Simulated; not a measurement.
**Lu2C: what a guessed cell relaxes into**

The task: take a trial cell of Lu2C to zero force and stress.

Method: DFT PBE, scalar-relativistic, plane waves, PAW.

1 further run of the same task is left out (it didn't finish).

### 1 The structure to begin with

Symmetry: P6/mmm, No. 191, hexagonal system. The conventional cell has a = 4.363 Å, b = 4.363 Å, c = 3.278 Å, α = 90.00°, β = 90.00°, γ = 120.00°. Around Lu (site symmetry -6m2) lie 3 Lu at 2.52 Å and 3 C at 2.52 Å. C (site symmetry 6/mmm) has 6 Lu at 2.52 Å as nearest neighbours.

Coordinates:

```xyz
3
Lattice="4.3632 0.0000 0.0000 -2.1816 3.7787 0.0000 0.0000 0.0000 3.2777" Properties=species:S:1:pos:R:3 pbc="T T T"
Lu    0.0000    2.5191    0.0000
Lu    2.1816    1.2596    0.0000
C     0.0000    0.0000    0.0000
```

A structure generator made this guess: random cell by space group and Wyckoff sites (P6/mmm, No. 191). Its size is a rough estimate.

### 2 A first look at the guess

The input, input.yaml:

```yaml
crystal:
  lattice:
    - [4.36324628, 0.0, 0.0]
    - [-2.18162314, 3.77868212, 0.0]
    - [0.0, 0.0, 3.27770866]
  atoms:
    - { symbol: Lu, position: [0.33333333, 0.66666667, 0.0] }
    - { symbol: Lu, position: [0.66666667, 0.33333333, 0.0] }
    - { symbol: C, position: [0.0, 0.0, 0.0] }
basis:
  ecutwfc: 420
kpoints:
  mp_grid: { grid: [6, 6, 6] }
hamiltonian:
  xc: pbe
scf:
  occupations: { method: gaussian, width: 0.1 }
  lower_state_search: "off"
output:
  forces: true
  stress: true
  eigenvalues: true
```

Run with:

```
dft run input.yaml --threads 1 --pin off --max-ram 2048MiB --backend cpu --events-out ev --progress --plain --runs-dir out
```

The program printed, cut to the lines that bear on the results:

```text
[...]
SCF converged after 9 iterations
Free energy (F): -29710.983230 eV
[...]
E sigma→0 (E₀):  -29710.972857 eV
Entropy (-TS):   -0.020747 eV (-6.916 meV/atom)
Fermi energy:    15.836872 eV
[...]
--- Forces (eV/Å), atoms counted from 1 ---
  atom   1  Lu     0.00000000    -0.00000000     0.00000000
  atom   2  Lu     0.00000000     0.00000000     0.00000000
  atom   3  C      0.00000000     0.00000000     0.00000000
[...]
--- Stress (GPa, compression-positive) ---
       14.042659       0.000000       0.000000
       -0.000000      14.042659       0.000000
        0.000000       0.000000      -3.665227
  P = ⅓ Tr σ = 8.1400 GPa (81.400 kbar)
--- Band table (eV; the first three rows and the last of 28) ---
[...]
```

Wall time 3 s (1 thread of Intel Xeon Platinum 8375C at 2.90GHz (Ice Lake), shared host); peak memory 0.4 GiB.

The probe gives pressure 8.1 GPa, largest force 0.00 eV/Å, gap on this mesh none (metal). A guess like this is first relaxed loosely on the coarse mesh.

### 3 A loose first relaxation

Changes to input.yaml since step 2:

```diff
@@ -22 +22,6 @@
   eigenvalues: true
+relax:
+  adjacent_minimum: "off"
+  f_tol: 0.04
+  max_steps: 70
+  cell: { stress_tol: 0.4 }
```

Run with:

```
dft run input.yaml --threads 1 --pin off --max-ram 2048MiB --backend cpu --events-out ev --progress --plain --runs-dir out
```

The program printed:

```text
Warning: RAYON_NUM_THREADS=1 ignored (pool sized by the plan → 1); use --threads N
Engine: dft, x86_64-unknown-linux-gnu
Pseudopotentials: kind: paw
Pseudopotential: Lu, paw, valence charge 25, recommended cutoff 420 eV (normal), Lu.paw
Pseudopotential: C, paw, valence charge 4, recommended cutoff 420 eV (normal), C.paw
Functional definition: PBE
  parameter kappa = 0.804
  parameter beta = 0.06672455060314922
  exchange = pbe_x(kappa = kappa, mu = beta*pi^2/3)
  correlation = pbe_c(beta = beta)
Crystal: 3 atoms, lattice volume = 54.041 Å³
Basis set: ecut = 420 eV, 1025 PW (Γ), exchange–correlation on 60×60×48 points (8 copies of the dense FFT grid, shifted against one another)
Bands: 33, of which v1, the nominal top of the filled ones, is band 27 counted from 1 (26 counted from 0)
Symmetry: 24 space group operations
Space group: P6/mmm (ITA 191), of the structure as read, at distance tolerance 3.8e-5 Å
k-points: 28 of 216
Non-local potential: Lu, projectors of the file, l = 0: 3, l = 1: 2, l = 2: 2, l = 3: 3
Non-local potential: C, projectors of the file, l = 0: 2, l = 1: 2, l = 2: 1
PAW form: soft (Blöchl's): semilocal exchange-correlation on the pseudo side does not see the compensation charge
PAW one-centre angular grid: Lu, 590 points (default); XC on 64 Gauss nodes
PAW one-centre angular grid: C, 110 points (default); XC on 64 Gauss nodes
Initial density: superposition of atomic densities (neutral atoms: chi_scale 0, normalization atom), corrected by the library's trained network
Initial wavefunctions: pseudopotential atomic-orbital guess
Functional: x = pbe(κ = 0.804, μ = 0.2195149727645171), c = pbe(β = 0.06672455060314922)
SCF iter   1: F=—  HF=-29711.023705 eV  |F-HF|=—  |Δ(HF+E_count)|=         —  Δρ=1.44e-2  dr2=2.39e-1  ethr=1.77e-3  ⟨swp⟩=5.5  Hψ=4471  notcnv=0  defer=1
preconditioner: auto → Kerker (q_TF=auto, 2.728 Å⁻¹)  [metal: Δε(μ)=0.094 eV  Ē_g=12.723 eV  σ=0.100 eV  W_gap=0.49  n_scr=20 (ndim 8)  ℏωp=35.7 eV  f_vac=0.000  D(μ)=3.06/eV (n_scr^D=26)]
SCF iter   2: F=—  HF=-29710.986548 eV  |F-HF|=—  |Δ(HF+E_count)|=   3.72e-2  Δρ=5.00e-3  dr2=1.90e-2  ethr=4.42e-4  ⟨swp⟩=2.9  Hψ=1904  notcnv=0  defer=16
SCF iter   3: F=—  HF=-29710.984269 eV  |F-HF|=—  |Δ(HF+E_count)|=   2.28e-3  Δρ=2.69e-3  dr2=4.15e-3  ethr=3.53e-5  ⟨swp⟩=2.0  Hψ=1469  notcnv=0  defer=17
SCF iter   4: F=—  HF=-29710.984580 eV  |F-HF|=—  |Δ(HF+E_count)|=   3.11e-4  Δρ=2.12e-3  dr2=1.84e-3  ethr=7.68e-6  ⟨swp⟩=3.0  Hψ=1917  notcnv=0  defer=16
SCF iter   5: F=—  HF=-29710.983306 eV  |F-HF|=—  |Δ(HF+E_count)|=   1.27e-3  Δρ=5.71e-4  dr2=2.17e-4  ethr=3.40e-6  ⟨swp⟩=3.4  Hψ=2377  notcnv=0  defer=18
SCF iter   6: F=—  HF=-29710.983325 eV  |F-HF|=—  |Δ(HF+E_count)|=   1.92e-5  Δρ=3.75e-4  dr2=9.82e-5  ethr=4.01e-7  ⟨swp⟩=2.0  Hψ=1530  notcnv=0  defer=20
SCF iter   7: F=—  HF=-29710.983230 eV  |F-HF|=—  |Δ(HF+E_count)|=   9.49e-5  Δρ=6.09e-5  dr2=2.23e-6  ethr=1.82e-7  ⟨swp⟩=2.2  Hψ=1446  notcnv=0  defer=20
SCF iter   8: F=—  HF=-29710.983230 eV  |F-HF|=—  |Δ(HF+E_count)|=   3.71e-7  Δρ=2.23e-5  dr2=3.91e-7  ethr=4.13e-9  ⟨swp⟩=2.6  Hψ=1789  notcnv=0  defer=20
SCF iter   9: F=-29710.983230 eV  HF=-29710.983230 eV  |F-HF|=1.87e-8  |Δ(HF+E_count)|=   3.80e-8  Δρ=8.18e-6  dr2=5.61e-8  ethr=1.85e-10  ⟨swp⟩=12.8  Hψ=5955  notcnv=0
SCF 1 converged in 9 iterations: F = -29710.983230 eV  dr2 = 5.61e-8
relax step   1: F+E_penalty+E_count = -29710.98323023 eV  Δ(F+E_penalty+E_count) = +0.000e0 eV  max|allowed force component| = 1.049e-16 eV/Å  Δτ_max = 0.0000 Å  P = +8.140 GPa  Ω = 54.041 Å³  (9 SCF iters, dr2 threshold 1.00e-7 eV, accepted)
Crystal: 3 atoms, lattice volume = 55.860 Å³
Basis set: ecut = 420 eV, 1085 PW (Γ), exchange–correlation on 60×60×48 points (8 copies of the dense FFT grid, shifted against one another)
Initial density: handed on by an earlier stage of this run
Initial wavefunctions: those handed on with the density
iter 1 solved again at ethr=5.99e-4 eV; its pass at ethr=3.10e-3 eV (dr2=3.23e-1 eV) is discarded
SCF iter   1: F=—  HF=-29711.334416 eV  |F-HF|=—  |Δ(HF+E_count)|=         —  Δρ=1.68e-2  dr2=3.28e-1  ethr=5.99e-4  ⟨swp⟩=2.3  Hψ=8103  notcnv=0
preconditioner: auto → Kerker (q_TF=auto, 2.713 Å⁻¹)  [metal: Δε(μ)=0.086 eV  Ē_g=12.533 eV  σ=0.100 eV  W_gap=0.43  n_scr=20 (ndim 8)  ℏωp=35.1 eV  f_vac=0.000  D(μ)=2.58/eV (n_scr^D=26)]
SCF iter   2: F=—  HF=-29711.281881 eV  |F-HF|=—  |Δ(HF+E_count)|=   5.25e-2  Δρ=7.15e-3  dr2=5.43e-2  ethr=5.99e-4  ⟨swp⟩=3.2  Hψ=1851  notcnv=0
SCF iter   3: F=—  HF=-29711.270961 eV  |F-HF|=—  |Δ(HF+E_count)|=   1.09e-2  Δρ=4.15e-3  dr2=1.55e-2  ethr=1.01e-4  ⟨swp⟩=2.1  Hψ=1649  notcnv=0  defer=5
SCF iter   4: F=—  HF=-29711.266406 eV  |F-HF|=—  |Δ(HF+E_count)|=   4.56e-3  Δρ=2.63e-3  dr2=5.55e-3  ethr=2.87e-5  ⟨swp⟩=3.7  Hψ=2472  notcnv=0  defer=5
SCF iter   5: F=—  HF=-29711.264428 eV  |F-HF|=—  |Δ(HF+E_count)|=   1.98e-3  Δρ=6.73e-4  dr2=3.16e-4  ethr=1.03e-5  ⟨swp⟩=3.4  Hψ=2610  notcnv=0  defer=10
SCF iter   6: F=—  HF=-29711.264282 eV  |F-HF|=—  |Δ(HF+E_count)|=   1.45e-4  Δρ=3.46e-4  dr2=7.11e-5  ethr=5.84e-7  ⟨swp⟩=3.9  Hψ=2643  notcnv=0  defer=10
SCF iter   7: F=—  HF=-29711.264230 eV  |F-HF|=—  |Δ(HF+E_count)|=   5.23e-5  Δρ=1.61e-4  dr2=7.62e-6  ethr=1.32e-7  ⟨swp⟩=3.0  Hψ=2338  notcnv=0  defer=10
SCF iter   8: F=—  HF=-29711.264232 eV  |F-HF|=—  |Δ(HF+E_count)|=   2.26e-6  Δρ=1.11e-4  dr2=3.74e-6  ethr=1.41e-8  ⟨swp⟩=2.5  Hψ=1568  notcnv=0  defer=10
SCF iter   9: F=-29711.264231 eV  HF=-29711.264231 eV  |F-HF|=4.44e-8  |Δ(HF+E_count)|=   1.16e-6  Δρ=9.25e-6  dr2=4.12e-8  ethr=5.56e-10  ⟨swp⟩=13.6  Hψ=8238  notcnv=0
SCF 2 converged in 9 iterations: F = -29711.264231 eV  dr2 = 4.12e-8
relax step   2: F+E_penalty+E_count = -29711.26423107 eV  Δ(F+E_penalty+E_count) = -2.810e-1 eV  max|allowed force component| = 2.344e-16 eV/Å  Δτ_max = 0.0000 Å  P = +1.989 GPa  Ω = 55.860 Å³  energy of the carried Pulay correction = -1.891e-3 eV  (9 SCF iters, dr2 threshold 3.00e-7 eV, accepted)
Crystal: 3 atoms, lattice volume = 56.944 Å³
Basis set: ecut = 420 eV, 1109 PW (Γ), exchange–correlation on 60×60×48 points (8 copies of the dense FFT grid, shifted against one another)
iter 1 solved again at ethr=1.05e-5 eV; its pass at ethr=3.10e-3 eV (dr2=5.67e-3 eV) is discarded
SCF iter   1: F=—  HF=-29711.279048 eV  |F-HF|=—  |Δ(HF+E_count)|=         —  Δρ=2.94e-3  dr2=6.87e-3  ethr=1.05e-5  ⟨swp⟩=3.8  Hψ=7755  notcnv=0
preconditioner: auto → Kerker (q_TF=auto, 2.704 Å⁻¹)  [metal: Δε(μ)=0.071 eV  Ē_g=12.405 eV  σ=0.100 eV  W_gap=0.36  n_scr=20 (ndim 8)  ℏωp=34.8 eV  f_vac=0.000  D(μ)=2.85/eV (n_scr^D=26)]
SCF iter   2: F=—  HF=-29711.277840 eV  |F-HF|=—  |Δ(HF+E_count)|=   1.21e-3  Δρ=1.28e-3  dr2=1.45e-3  ethr=1.05e-5  ⟨swp⟩=3.6  Hψ=2213  notcnv=0
SCF iter   3: F=—  HF=-29711.277494 eV  |F-HF|=—  |Δ(HF+E_count)|=   3.46e-4  Δρ=1.03e-3  dr2=7.38e-4  ethr=2.69e-6  ⟨swp⟩=3.6  Hψ=2405  notcnv=0
SCF iter   4: F=—  HF=-29711.277233 eV  |F-HF|=—  |Δ(HF+E_count)|=   2.62e-4  Δρ=4.53e-4  dr2=2.02e-4  ethr=1.37e-6  ⟨swp⟩=3.5  Hψ=2510  notcnv=0
SCF iter   5: F=—  HF=-29711.277132 eV  |F-HF|=—  |Δ(HF+E_count)|=   1.00e-4  Δρ=1.78e-4  dr2=2.17e-5  ethr=3.75e-7  ⟨swp⟩=2.7  Hψ=1947  notcnv=0
SCF iter   6: F=—  HF=-29711.277128 eV  |F-HF|=—  |Δ(HF+E_count)|=   3.98e-6  Δρ=4.97e-5  dr2=1.02e-6  ethr=4.02e-8  ⟨swp⟩=3.1  Hψ=2293  notcnv=0
SCF iter   7: F=—  HF=-29711.277129 eV  |F-HF|=—  |Δ(HF+E_count)|=   7.63e-7  Δρ=1.88e-5  dr2=3.15e-7  ethr=5.56e-10  ⟨swp⟩=11.9  Hψ=6887  notcnv=0
SCF iter   8: F=-29711.277129 eV  HF=-29711.277129 eV  |F-HF|=1.30e-8  |Δ(HF+E_count)|=   6.89e-8  Δρ=6.27e-6  dr2=3.32e-8  ethr=5.56e-10  ⟨swp⟩=7.0  Hψ=4872  notcnv=0
SCF 3 converged in 8 iterations: F = -29711.277129 eV  dr2 = 3.32e-8
relax step   3: F+E_penalty+E_count = -29711.27712894 eV  Δ(F+E_penalty+E_count) = -1.290e-2 eV  max|allowed force component| = 7.401e-17 eV/Å  Δτ_max = 0.0000 Å  P = +0.251 GPa  Ω = 56.944 Å³  energy of the carried Pulay correction = -2.839e-3 eV  (8 SCF iters, dr2 threshold 3.00e-7 eV, accepted)
Basis set: ecut = 420 eV, 1109 PW (Γ), exchange–correlation on 64×64×48 points (8 copies of the dense FFT grid, shifted against one another)
Initial wavefunctions: pseudopotential atomic-orbital guess (no wavefunctions were taken with the density)
iter 1 solved again at ethr=1.01e-7 eV; its pass at ethr=3.10e-3 eV (dr2=5.47e-5 eV) is discarded
SCF iter   1: F=—  HF=-29711.283377 eV  |F-HF|=—  |Δ(HF+E_count)|=         —  Δρ=3.58e-4  dr2=1.25e-5  ethr=1.01e-7  ⟨swp⟩=5.1  Hψ=8433  notcnv=0
preconditioner: auto → Kerker (q_TF=auto, 2.704 Å⁻¹)  [metal: Δε(μ)=0.073 eV  Ē_g=12.377 eV  σ=0.100 eV  W_gap=0.37  n_scr=20 (ndim 8)  ℏωp=34.8 eV  f_vac=0.000  D(μ)=2.93/eV (n_scr^D=26)]
SCF iter   2: F=—  HF=-29711.283399 eV  |F-HF|=—  |Δ(HF+E_count)|=   2.23e-5  Δρ=1.94e-4  dr2=3.61e-6  ethr=2.31e-8  ⟨swp⟩=2.9  Hψ=2196  notcnv=0
SCF iter   3: F=—  HF=-29711.283411 eV  |F-HF|=—  |Δ(HF+E_count)|=   1.11e-5  Δρ=1.16e-4  dr2=9.28e-7  ethr=6.68e-9  ⟨swp⟩=3.5  Hψ=2243  notcnv=0
SCF iter   4: F=—  HF=-29711.283416 eV  |F-HF|=—  |Δ(HF+E_count)|=   5.69e-6  Δρ=3.52e-5  dr2=1.01e-7  ethr=1.72e-9  ⟨swp⟩=2.8  Hψ=2137  notcnv=0
SCF iter   5: F=—  HF=-29711.283417 eV  |F-HF|=—  |Δ(HF+E_count)|=   4.74e-7  Δρ=6.30e-6  dr2=5.52e-9  ethr=1.88e-10  ⟨swp⟩=2.3  Hψ=1696  notcnv=0
SCF iter   6: F=-29711.283417 eV  HF=-29711.283417 eV  |F-HF|=7.28e-11  |Δ(HF+E_count)|=   6.57e-9  Δρ=1.09e-6  dr2=3.93e-10  ethr=3.56e-12  ⟨swp⟩=9.2  Hψ=6114  notcnv=0
SCF 4 converged in 6 iterations: F = -29711.283417 eV  dr2 = 3.93e-10
relax step   4: F+E_penalty+E_count = -29711.28341672 eV  Δ(F+E_penalty+E_count) = -6.288e-3 eV  max|allowed force component| = 7.401e-17 eV/Å  Δτ_max = 0.0000 Å  P = +0.373 GPa  Ω = 56.944 Å³  stress off target by 5.11e-1 GPa  SCF on the basis re-selected at this cell (its energy is not comparable with the rows above)  (6 SCF iters)
basis re-selected at this cell: Δ(F+E_penalty+E_count) = -6.288e-3 eV, ΔP = +0.122 GPa vs the last step (what re-selecting the basis moved, of the pressure what is left beyond the Pulay correction that the steps carried, after the strain that the cell walked since its last selection, with what the two solves' SCF thresholds leave and, on support functions, any second-order correction that the steps lacked; it is no measure of the basis error at this ecutwfc). The dense FFT grid was sized anew with the basis: this SCF ran on 32×32×24 points, the steps before it on 30×30×24, so part of this shift can come from that change (see relax.cell in the input reference). This SCF's stress stands 5.11e-1 GPa from its target on what of the cell is left free (relax.cell.stress_tol is 4.00e-1 GPa) and its largest allowed force component is 7.40e-17 eV/Å (relax.f_tol is 4.00e-2 eV/Å): not within both, so this SCF does not close the relaxation
Crystal: 3 atoms, lattice volume = 57.323 Å³
iter 1 solved again at ethr=2.41e-7 eV; its pass at ethr=3.10e-3 eV (dr2=1.30e-4 eV) is discarded
SCF iter   1: F=—  HF=-29711.283515 eV  |F-HF|=—  |Δ(HF+E_count)|=         —  Δρ=5.49e-4  dr2=1.27e-4  ethr=2.41e-7  ⟨swp⟩=3.5  Hψ=5661  notcnv=0
preconditioner: auto → Kerker (q_TF=auto, 2.701 Å⁻¹)  [metal: Δε(μ)=0.066 eV  Ē_g=12.371 eV  σ=0.100 eV  W_gap=0.33  n_scr=20 (ndim 8)  ℏωp=34.7 eV  f_vac=0.000  D(μ)=3.02/eV (n_scr^D=26)]
SCF iter   2: F=—  HF=-29711.283462 eV  |F-HF|=—  |Δ(HF+E_count)|=   5.31e-5  Δρ=2.28e-4  dr2=4.41e-5  ethr=2.36e-7  ⟨swp⟩=2.9  Hψ=2046  notcnv=0
SCF iter   3: F=—  HF=-29711.283449 eV  |F-HF|=—  |Δ(HF+E_count)|=   1.29e-5  Δρ=2.06e-4  dr2=2.65e-5  ethr=8.17e-8  ⟨swp⟩=2.7  Hψ=1939  notcnv=0
SCF iter   4: F=—  HF=-29711.283440 eV  |F-HF|=—  |Δ(HF+E_count)|=   8.90e-6  Δρ=7.52e-5  dr2=4.64e-6  ethr=4.90e-8  ⟨swp⟩=2.0  Hψ=1620  notcnv=0
SCF iter   5: F=—  HF=-29711.283439 eV  |F-HF|=—  |Δ(HF+E_count)|=   1.08e-6  Δρ=2.60e-5  dr2=3.79e-7  ethr=8.58e-9  ⟨swp⟩=2.0  Hψ=1681  notcnv=0
SCF iter   6: F=-29711.283439 eV  HF=-29711.283439 eV  |F-HF|=8.98e-8  |Δ(HF+E_count)|=   1.65e-7  Δρ=1.32e-5  dr2=5.98e-8  ethr=5.56e-10  ⟨swp⟩=8.2  Hψ=5614  notcnv=0
SCF 5 converged in 6 iterations: F = -29711.283439 eV  dr2 = 5.98e-8
relax step   5: F+E_penalty+E_count = -29711.28343946 eV  Δ(F+E_penalty+E_count) = -2.274e-5 eV  max|allowed force component| = 2.591e-16 eV/Å  Δτ_max = 0.0000 Å  P = -0.062 GPa  Ω = 57.323 Å³  energy of the carried Pulay correction = -3.344e-4 eV  (6 SCF iters, dr2 threshold 3.00e-7 eV, accepted)
iter 1 solved again at ethr=7.80e-8 eV; its pass at ethr=3.10e-3 eV (dr2=4.21e-5 eV) is discarded
SCF iter   1: F=—  HF=-29711.283764 eV  |F-HF|=—  |Δ(HF+E_count)|=         —  Δρ=6.69e-5  dr2=1.44e-7  ethr=7.80e-8  ⟨swp⟩=5.3  Hψ=8580  notcnv=0
preconditioner: auto → Kerker (q_TF=auto, 2.701 Å⁻¹)  [metal: Δε(μ)=0.066 eV  Ē_g=12.364 eV  σ=0.100 eV  W_gap=0.34  n_scr=20 (ndim 8)  ℏωp=34.7 eV  f_vac=0.000  D(μ)=3.02/eV (n_scr^D=26)]
SCF iter   2: F=—  HF=-29711.283751 eV  |F-HF|=—  |Δ(HF+E_count)|=   1.33e-5  Δρ=3.84e-5  dr2=1.41e-7  ethr=2.67e-10  ⟨swp⟩=3.4  Hψ=2480  notcnv=0
SCF iter   3: F=—  HF=-29711.283753 eV  |F-HF|=—  |Δ(HF+E_count)|=   2.39e-6  Δρ=1.70e-5  dr2=2.00e-8  ethr=2.61e-10  ⟨swp⟩=3.2  Hψ=2065  notcnv=0
SCF iter   4: F=—  HF=-29711.283754 eV  |F-HF|=—  |Δ(HF+E_count)|=   5.56e-7  Δρ=6.78e-6  dr2=4.38e-9  ethr=3.70e-11  ⟨swp⟩=3.0  Hψ=2218  notcnv=0
SCF iter   5: F=-29711.283754 eV  HF=-29711.283754 eV  |F-HF|=7.55e-9  |Δ(HF+E_count)|=   1.05e-7  Δρ=1.97e-6  dr2=1.13e-9  ethr=3.56e-12  ⟨swp⟩=8.7  Hψ=5497  notcnv=0
SCF 6 converged in 5 iterations: F = -29711.283754 eV  dr2 = 1.13e-9
relax step   6: F+E_penalty+E_count = -29711.28375414 eV  Δ(F+E_penalty+E_count) = -3.147e-4 eV  max|allowed force component| = 2.591e-16 eV/Å  Δτ_max = 0.0000 Å  P = -0.062 GPa  Ω = 57.323 Å³  stress off target by 2.07e-1 GPa  SCF on the basis re-selected at this cell (its energy is not comparable with the rows above)  (5 SCF iters)
basis re-selected at this cell: Δ(F+E_penalty+E_count) = -3.147e-4 eV, ΔP = -0.000 GPa vs the last step (what re-selecting the basis moved, of the pressure what is left beyond the Pulay correction that the steps carried, after the strain that the cell walked since its last selection, with what the two solves' SCF thresholds leave and, on support functions, any second-order correction that the steps lacked; it is no measure of the basis error at this ecutwfc). This SCF's stress stands 2.07e-1 GPa from its target on what of the cell is left free (relax.cell.stress_tol is 4.00e-1 GPa) and its largest allowed force component is 2.59e-16 eV/Å (relax.f_tol is 4.00e-2 eV/Å): within both
SCF converged after 5 iterations
Free energy (F): -29711.283754 eV
Harris-Foulkes:  -29711.283754 eV  (|F-HF|=7.55e-9)
Internal energy: -29711.268665 eV  (E = F + TS)
E sigma→0 (E₀):  -29711.276210 eV
Entropy (-TS):   -0.015089 eV (-5.030 meV/atom)
Fermi energy:    14.872001 eV
--- Per-component energies (eV) ---
  E_band       = 85.363428
  E_kinetic    = 927.523813
  E_local      = -13799.681941  (includes V_loc(G=0)·N_el)
  E_nonlocal   = 1179.196594
  E_hartree    = 5830.077690
  E_xc         = -485.651944
  E_vxc        = -577.932489  (∫ρ·V_xc dr)
  E_paw        = -14847.580723  (= ΣΔE_a)
  E_vpaw       = 696.101766  (= ΣTr[D̂ρ^β])
  E_aug_tail   = 0.000079  (compensation charges beyond the density's cutoff)
  E_ewald      = -8515.152233
  E_smearing   = -0.015089  (= −TS)
  E_closure    = -0.000000  (closes the sum)
  Σ components = -29711.283754   (vs F -29711.283754, Δ=0.00e0)
--- Forces (eV/Å), atoms counted from 1 ---
  atom   1  Lu     0.00000000    -0.00000000     0.00000000
  atom   2  Lu     0.00000000     0.00000000     0.00000000
  atom   3  C      0.00000000     0.00000000     0.00000000
  max |Σ_I F_I| component: 1.05e-30 eV/Å
--- Stress (GPa, compression-positive) ---
        0.010132      -0.000000       0.000000
        0.000000       0.010132       0.000000
        0.000000       0.000000      -0.207022
  P = ⅓ Tr σ = -0.0623 GPa (-0.623 kbar)
--- Band table (eV; the first three rows and the last of 28) ---
  k-point 0: bands = ["-41.3742", "-41.0229", "-12.8856", "-12.8856", "-11.6538", "-11.3230", "-11.3230", "-11.2299", "4.6517", "9.6756", "9.7357", "9.8910", "9.8910", "9.9517", "9.9517", "9.9715", "10.0006", "10.0006", "10.0071", "10.0071", "10.0555", "10.0644", "10.1208", "12.1288", "12.1288", "12.1573", "16.1040", "16.5966", "16.6819", "17.3551", "17.3551", "18.6051", "18.6051"]
  k-point 1: bands = ["-41.3646", "-41.0143", "-12.8641", "-12.8641", "-11.8416", "-11.3851", "-11.3080", "-11.3080", "4.8962", "9.6870", "9.7372", "9.9012", "9.9012", "9.9388", "9.9487", "9.9487", "9.9943", "9.9943", "10.0148", "10.0148", "10.0558", "10.0645", "10.0857", "12.3054", "12.3054", "12.7747", "15.9292", "16.4052", "16.4052", "16.9638", "17.2911", "18.3991", "18.3991"]
  k-point 2: bands = ["-41.3453", "-40.9968", "-12.8207", "-12.8207", "-12.1996", "-11.6842", "-11.2778", "-11.2778", "5.4363", "9.7041", "9.7403", "9.8864", "9.9044", "9.9044", "9.9648", "9.9648", "9.9744", "9.9744", "10.0343", "10.0408", "10.0408", "10.0567", "10.0648", "12.7224", "12.7224", "12.9079", "14.9562", "14.9562", "16.3353", "17.6299", "18.4671", "18.4671", "18.6071"]
  k-point 27: bands = ["-41.1640", "-41.1640", "-13.0232", "-12.1033", "-12.1033", "-12.0516", "-12.0516", "-10.9979", "6.3058", "9.8308", "9.8308", "9.8400", "9.8835", "9.8835", "9.8907", "9.8907", "9.9890", "10.0080", "10.0080", "10.0326", "10.0326", "10.0570", "10.0990", "11.3747", "13.4252", "13.4252", "14.6705", "14.6705", "16.2966", "16.3094", "16.4955", "16.4955", "20.9553"]
--- Relaxed structure (4 steps of the walk, 4 accepted, 2 SCFs on fresh bases) ---
  F+E_penalty+E_count = -29711.28375414 eV   max|allowed force component| = 2.591e-16 eV/Å   (the final SCF, on the basis selected at the relaxed cell)
  cell:  # Å, volume = 57.3227 Å³
    - [4.607689669176629, 0.0, 0.0]
    - [-2.3038448345883147, 3.990376306262077, 0.0]
    - [0.0, 0.0, 3.1176669087219766]
  atoms:
    - { symbol: Lu, position: [0.33333333333333326, 0.6666666666666665, 0.0] }
    - { symbol: Lu, position: [0.6666666666666666, 0.33333333333333326, 0.0] }
    - { symbol: C, position: [-2.2324042366758403e-35, -4.955251144591467e-35, 0.0] }
```

Run time: 19 s. Hardware: 1 thread of Intel Xeon Platinum 8375C at 2.90GHz (Ice Lake), shared host; peak memory 0.42 GiB.

Relaxation path:

```csv
step,E - E(step 1) (eV/cell),largest force component (eV/Å),pressure (GPa),volume (Å³)
1,0.0000,0.0000,8.14,54.04
2,-0.2810,0.0000,1.99,55.86
3,-0.2939,0.0000,0.25,56.94
4,-0.3002,0.0000,0.37,56.94
5,-0.3002,0.0000,-0.06,57.32
6,-0.3005,0.0000,-0.06,57.32
```

Step 1 is the start. Steps 4, 6 each repeat the geometry before them on a plane-wave basis chosen anew, so the energy can jump there without any move.

|  | before | after | change |
| --- | --- | --- | --- |
| a (Å) | 4.363 | 4.608 | +5.6 % |
| b (Å) | 4.363 | 4.608 | +5.6 % |
| c (Å) | 3.278 | 3.118 | -4.9 % |
| volume (Å³/atom) | 18.01 | 19.11 | +6.1 % |
| shortest distance (Å) | 2.519 | 2.660 | +5.6 % |
| space group (0.01 Å) | P6/mmm | P6/mmm | same |

Forces and stress were held to the start's 24 operations: a distortion of lower symmetry was not tested.

(Continued in part 2 of 2.)
